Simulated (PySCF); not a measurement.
# C₅H₁₄Si₂: NMR shifts and electronic excitations in gas and solvents

Aim: compute the NMR shifts and electronic excitations of C₅H₁₄Si₂ (`CC(C)[SiH2]/C=C/[SiH3]`), and see what a dielectric continuum does where one was used.

Programs: PySCF 2.14.0, with density-fitted response routines of our own. Each step states its level of theory. These are calculated values for one molecule, in the gas phase or a continuum, unless marked as measured. Atoms count from 0, in the outputs and in this text.

**1. Starting geometry**

21 atoms, charge 0, multiplicity 1; geometry from: GFN2-xTB. The atoms were then displaced at random by about 0.01 Å, so the start is not that level's minimum.

Bonds of the start (Å): C0–C1 1.53, C1–C2 1.54, C1–Si3 1.94, Si3–C4 1.85, C4–C5 1.33, C5–Si6 1.90, C0–H7 1.08, C0–H8 1.06, C0–H9 1.11, C1–H10 1.10, C2–H11 1.06, C2–H12 1.09, C2–H13 1.09, Si3–H14 1.46, Si3–H15 1.49, C4–H16 1.07, C5–H17 1.08, Si6–H18 1.47, Si6–H19 1.46, Si6–H20 1.44.

**2. Optimising the geometry at PBE0-D3(BJ)/def2-SVP**

The job: settings as JSON, then the geometry in Å.

```
{"job": {"xc": "PBE0", "basis": "def2-SVP", "d3": "d3bj", "grid": 1, "shake": 0.01, "kind": "geom"}, "charge": 0, "multiplicity": 1}
C     -1.378370    -0.491350    -1.328630
C     -1.725510    -0.470900     0.158260
C     -3.176890    -0.010550     0.382760
Si    -0.447870     0.612300     1.141120
C      1.246950    -0.063390     0.815110
C      2.257870     0.632240     0.292870
Si     3.989150    -0.060200    -0.047380
H     -2.079340    -1.097750    -1.883270
H     -0.390900    -0.824970    -1.493130
H     -1.476230     0.538430    -1.730150
H     -1.648940    -1.503250     0.524730
H     -3.853530    -0.651220    -0.130650
H     -3.432830    -0.020180     1.440760
H     -3.311540     1.012480     0.039220
H     -0.580720     1.998100     0.708990
H     -0.794360     0.528960     2.585670
H      1.429150    -1.083510     1.087330
H      2.077210     1.671150     0.038340
H      4.031180    -1.470420     0.366160
H      4.238850     0.053000    -1.477360
H      4.955520     0.723310     0.686980
```

Launch:

```console
OMP_NUM_THREADS=1 python probes_run.py task.json out
```

This one command runs all jobs of the session in turn.

The log of the run:

```text
step   0  E = -777.10935833  max force = 0.030473
step   1  E = -777.11785821  max force = 0.006839
step   2  E = -777.11814210  max force = 0.002785
step   3  E = -777.11821550  max force = 0.001135
step   4  E = -777.11824046  max force = 0.000202
step   5  E = -777.11824905  max force = 0.000177
optimisation converged
```

Run time: 42 s. Hardware: 1 thread of AMD EPYC 9R45, shared host; peak memory 0.74 GiB.

Along the way:

| step | energy from step 0 (eV) | largest force component (eV/Å) |
| --- | --- | --- |
| 0 | 0.0000 | 1.5670 |
| 1 | -0.2313 | 0.3517 |
| 2 | -0.2390 | 0.1432 |
| 3 | -0.2410 | 0.0584 |
| 4 | -0.2417 | 0.0104 |
| 5 | -0.2419 | 0.0091 |

Distances of close pairs at the start and the end, largest changes first:

| bond | before (Å) | after (Å) | change (Å) |
| --- | --- | --- | --- |
| Si6–H20 | 1.445 | 1.497 | +0.052 |
| C0–H8 | 1.055 | 1.101 | +0.046 |
| C1–Si3 | 1.942 | 1.897 | -0.045 |
| Si3–H14 | 1.458 | 1.499 | +0.041 |
| Si6–H19 | 1.456 | 1.497 | +0.041 |
| C2–H11 | 1.064 | 1.103 | +0.039 |
| C4–H16 | 1.071 | 1.101 | +0.030 |
| Si6–H18 | 1.470 | 1.495 | +0.024 |

The final coordinates are the input of the step that follows.

| at the end point | value |
| --- | --- |
| point group (found at 0.08 Å tolerance) | C1 |
| rotational constants (GHz, main isotopes) | 4.300, 0.620, 0.570 |
| dipole moment (D) | 0.87 |

**3. NMR shieldings: PBE0/pcSseg-1 in chloroform**

The job: settings as JSON, then the geometry in Å.

```
{"job": {"kind": "nmr", "xc": "PBE0", "basis": "pcSseg-1", "solvent": "chloroform", "pop": true}, "charge": 0, "multiplicity": 1}
C     -1.545934    -0.367343    -1.377305
C     -1.918664    -0.414887     0.103356
C     -3.358750     0.035265     0.344576
Si    -0.703067     0.594796     1.153476
C      1.059176     0.004137     0.896079
C      2.034858     0.754055     0.351010
Si     3.782844     0.148379     0.055984
H     -2.228882    -0.990217    -1.979397
H     -0.519862    -0.723937    -1.558076
H     -1.610667     0.660715    -1.771358
H     -1.816364    -1.458683     0.456900
H     -4.071352    -0.597339    -0.211309
H     -3.635952    -0.010260     1.409552
H     -3.513552     1.073382     0.005991
H     -0.769334     2.040849     0.764276
H     -1.078635     0.465216     2.598914
H      1.302217    -1.029487     1.188050
H      1.794284     1.787202     0.057790
H      3.892238    -1.270211     0.513830
H      4.132436     0.226850    -1.397169
H      4.772108     0.987396     0.802286
```

Level: GIAO PBE0/pcSseg-1 NMR shielding, non-relativistic, IEF-PCM chloroform.

The log of the run:

```text
coarse grid: 17360 points
cycle   1  E = -777.2879494143  dE =  1.679e-01  |g| = 4.244e-01  |ddm| = 3.884e+00
cycle   2  E = -777.2750465730  dE =  1.290e-02  |g| = 4.806e-01  |ddm| = 7.998e-01
cycle   3  E = -777.3369017739  dE = -6.186e-02  |g| = 3.207e-02  |ddm| = 4.521e-01
cycle   4  E = -777.3370755965  dE = -1.738e-04  |g| = 1.925e-02  |ddm| = 4.333e-02
cycle   5  E = -777.3371590870  dE = -8.349e-05  |g| = 5.411e-03  |ddm| = 1.843e-02
cycle   6  E = -777.3371656300  dE = -6.543e-06  |g| = 2.039e-03  |ddm| = 5.555e-03
final grid: 155104 points
cycle   7  E = -777.3788375647  dE = -2.501e-05  |g| = 8.577e-03  |ddm| = 2.500e-02
cycle   8  E = -777.3788243318  dE =  1.323e-05  |g| = 1.117e-02  |ddm| = 1.662e-02
cycle   9  E = -777.3788568993  dE = -3.257e-05  |g| = 1.251e-03  |ddm| = 9.295e-03
cycle  10  E = -777.3788572827  dE = -3.834e-07  |g| = 2.819e-04  |ddm| = 1.129e-03
cycle  11  E = -777.3788573020  dE = -1.927e-08  |g| = 6.562e-05  |ddm| = 2.623e-04
cycle  12  E = -777.3788573029  dE = -8.943e-10  |g| = 2.427e-05  |ddm| = 7.201e-05
converged SCF energy = -777.3788573029

GIAO shielding tensors (ppm)
atom      isotropic    diamagn.    paramagn.     s11        s22        s33       span
  0 C      164.840     250.089     -85.248    153.735    157.035    183.751     30.015
  1 C      170.937     252.670     -81.733    163.497    171.598    177.715     14.218
  2 C      165.034     244.373     -79.339    150.939    157.065    187.098     36.159
  3 Si     372.221     883.098    -510.877    325.185    373.819    417.660     92.475
  4 C       22.149     262.895    -240.746   -108.595      9.875    165.168    273.763
  5 C       29.339     258.879    -229.540    -97.211     17.494    167.733    264.945
  6 Si     417.199     878.949    -461.750    364.827    419.441    467.330    102.504
  7 H       30.087      30.906      -0.819     25.708     27.533     37.021     11.313
  8 H       30.098      33.819      -3.721     24.702     29.494     36.097     11.395
  9 H       30.582      32.518      -1.936     27.326     28.387     36.031      8.705
 10 H       30.294      33.671      -3.377     26.567     28.124     36.191      9.625
 11 H       29.989      27.428       2.561     25.608     27.323     37.035     11.427
 12 H       30.029      27.949       2.079     25.227     27.942     36.917     11.689
 13 H       30.482      28.618       1.864     26.622     28.656     36.167      9.545
 14 H       27.463      31.791      -4.328     24.529     26.788     31.072      6.543
 15 H       26.941      30.702      -3.761     23.763     25.679     31.380      7.617
 16 H       24.004      34.375     -10.370     19.504     24.031     28.477      8.973
 17 H       24.186      33.395      -9.209     20.421     23.589     28.550      8.129
 18 H       27.247      28.148      -0.901     24.331     26.517     30.894      6.563
 19 H       26.995      27.900      -0.905     24.198     25.336     31.451      7.253
 20 H       27.006      26.922       0.084     24.164     25.108     31.746      7.583
```

Wall time 17 s (1 thread of AMD EPYC 9R45, shared host); peak memory 1.2 GiB.

The references, computed at this level on geometries of the same kind, shield at (ppm): 1H TMS 31.25, 13C TMS 185.2, 29Si TMS 351.9. Their shielding less the atom's gives the shift. The references are single molecules in the same continuum. Atoms listed in one row are averaged.

| atoms | environment | σ (ppm) | δ (ppm) |
| --- | --- | --- | --- |
| C4 | alkene CH | 22.1 | 163.0 |
| C5 | alkene CH | 29.3 | 155.8 |
| C0, C2 | methyl carbon | 164.9 | 20.2 |
| C1 | sp3 CH bonded to Si | 170.9 | 14.2 |
| H16 | hydrogen on an alkene CH | 24.00 | 7.24 |
| H17 | hydrogen on an alkene CH | 24.19 | 7.06 |
| H18, H19, H20 | hydrogen on a silicon bonded to C | 27.08 | 4.16 |
| H14, H15 | hydrogen on a silicon bonded to 2 C | 27.20 | 4.05 |
| H7, H8, H9, H11, H12, H13 | hydrogen on a methyl carbon | 30.21 | 1.04 |
| H10 | hydrogen on an sp3 CH bonded to Si | 30.29 | 0.95 |
| Si3 | silicon bonded to 2 C, 2 H | 372.2 | -20.4 |
| Si6 | silicon bonded to C, 3 H | 417.2 | -65.3 |

Charges from the same density, by scheme (e):

| atoms | Mulliken | IAO | Hirshfeld | ESP fit |
| --- | --- | --- | --- | --- |
| C0, C2 | -0.26 | -0.41 | -0.12 | -0.53 |
| C1 | -0.60 | -0.36 | -0.10 | 0.33 |
| Si3 | 0.71 | 0.74 | 0.33 | 0.25 |
| C4 | -0.42 | -0.40 | -0.13 | -0.26 |
| C5 | -0.41 | -0.40 | -0.13 | -0.23 |
| Si6 | 0.54 | 0.59 | 0.31 | 0.35 |

Mayer bond orders: C0–C1 1.03, C1–C2 1.03, C1–Si3 0.89, Si3–C4 0.88, C4–C5 1.92, C5–Si6 0.90.

**4. NMR shieldings: PBE0/pcSseg-1 in tetrahydrofuran**

Same as in step 3 but for these lines:

```diff
@@ -1,2 +1,2 @@
-{"job": {"kind": "nmr", "xc": "PBE0", "basis": "pcSseg-1", "solvent": "chloroform", "pop": true}, "charge": 0, "multiplicity": 1}
+{"job": {"kind": "nmr", "xc": "PBE0", "basis": "pcSseg-1", "solvent": "tetrahydrofuran", "pop": false}, "charge": 0, "multiplicity": 1}
 C     -1.545934    -0.367343    -1.377305
```

Level: GIAO PBE0/pcSseg-1 NMR shielding, non-relativistic, IEF-PCM tetrahydrofuran.

The log of the run:

```text
coarse grid: 17360 points
cycle   1  E = -777.2882926040  dE =  1.676e-01  |g| = 4.238e-01  |ddm| = 3.884e+00
cycle   2  E = -777.2758365999  dE =  1.246e-02  |g| = 4.784e-01  |ddm| = 7.960e-01
cycle   3  E = -777.3371287747  dE = -6.129e-02  |g| = 3.154e-02  |ddm| = 4.475e-01
cycle   4  E = -777.3372969008  dE = -1.681e-04  |g| = 1.890e-02  |ddm| = 4.237e-02
cycle   5  E = -777.3373775500  dE = -8.065e-05  |g| = 5.182e-03  |ddm| = 1.795e-02
cycle   6  E = -777.3373835400  dE = -5.990e-06  |g| = 1.944e-03  |ddm| = 5.326e-03
final grid: 155104 points
cycle   7  E = -777.3790541333  dE = -2.527e-05  |g| = 8.498e-03  |ddm| = 2.498e-02
cycle   8  E = -777.3790417967  dE =  1.234e-05  |g| = 1.096e-02  |ddm| = 1.637e-02
cycle   9  E = -777.3790731557  dE = -3.136e-05  |g| = 1.194e-03  |ddm| = 9.092e-03
cycle  10  E = -777.3790735014  dE = -3.457e-07  |g| = 2.822e-04  |ddm| = 1.076e-03
cycle  11  E = -777.3790735207  dE = -1.934e-08  |g| = 6.437e-05  |ddm| = 2.578e-04
cycle  12  E = -777.3790735216  dE = -8.520e-10  |g| = 2.414e-05  |ddm| = 7.087e-05
converged SCF energy = -777.3790735216

GIAO shielding tensors (ppm)
atom      isotropic    diamagn.    paramagn.     s11        s22        s33       span
  0 C      164.918     250.136     -85.219    153.786    157.125    183.841     30.055
  1 C      170.971     252.635     -81.664    163.574    171.612    177.727     14.154
  2 C      165.110     244.411     -79.301    151.006    157.141    187.183     36.177
  3 Si     372.239     883.100    -510.861    325.098    373.792    417.826     92.728
  4 C       21.990     262.891    -240.901   -108.696      9.375    165.291    273.987
  5 C       29.335     258.913    -229.578    -97.105     17.302    167.809    264.914
  6 Si     417.242     878.953    -461.711    364.898    419.521    467.308    102.410
  7 H       30.082      30.902      -0.820     25.699     27.527     37.020     11.321
  8 H       30.103      33.833      -3.730     24.705     29.498     36.106     11.401
  9 H       30.578      32.518      -1.940     27.322     28.383     36.030      8.708
 10 H       30.271      33.646      -3.374     26.540     28.094     36.179      9.639
 11 H       29.985      27.424       2.562     25.602     27.319     37.036     11.434
 12 H       30.026      27.948       2.079     25.221     27.940     36.918     11.697
 13 H       30.479      28.619       1.860     26.618     28.655     36.166      9.548
 14 H       27.470      31.803      -4.333     24.539     26.796     31.076      6.537
 15 H       26.951      30.721      -3.770     23.777     25.690     31.385      7.608
 16 H       23.980      34.350     -10.370     19.490     23.998     28.452      8.962
 17 H       24.172      33.371      -9.198     20.420     23.563     28.533      8.113
 18 H       27.246      28.153      -0.907     24.330     26.514     30.893      6.563
 19 H       26.999      27.909      -0.910     24.203     25.341     31.454      7.251
 20 H       27.012      26.934       0.078     24.171     25.116     31.750      7.579
```

Wall time 16 s (1 thread of AMD EPYC 9R45, shared host); peak memory 1.1 GiB.

This run: δ C4 163.3, C5 155.9, C0 20.3, C1 14.3, H16 7.26, H17 7.07 ppm (means over like atoms).

(Part 1 of 2 ends here.)
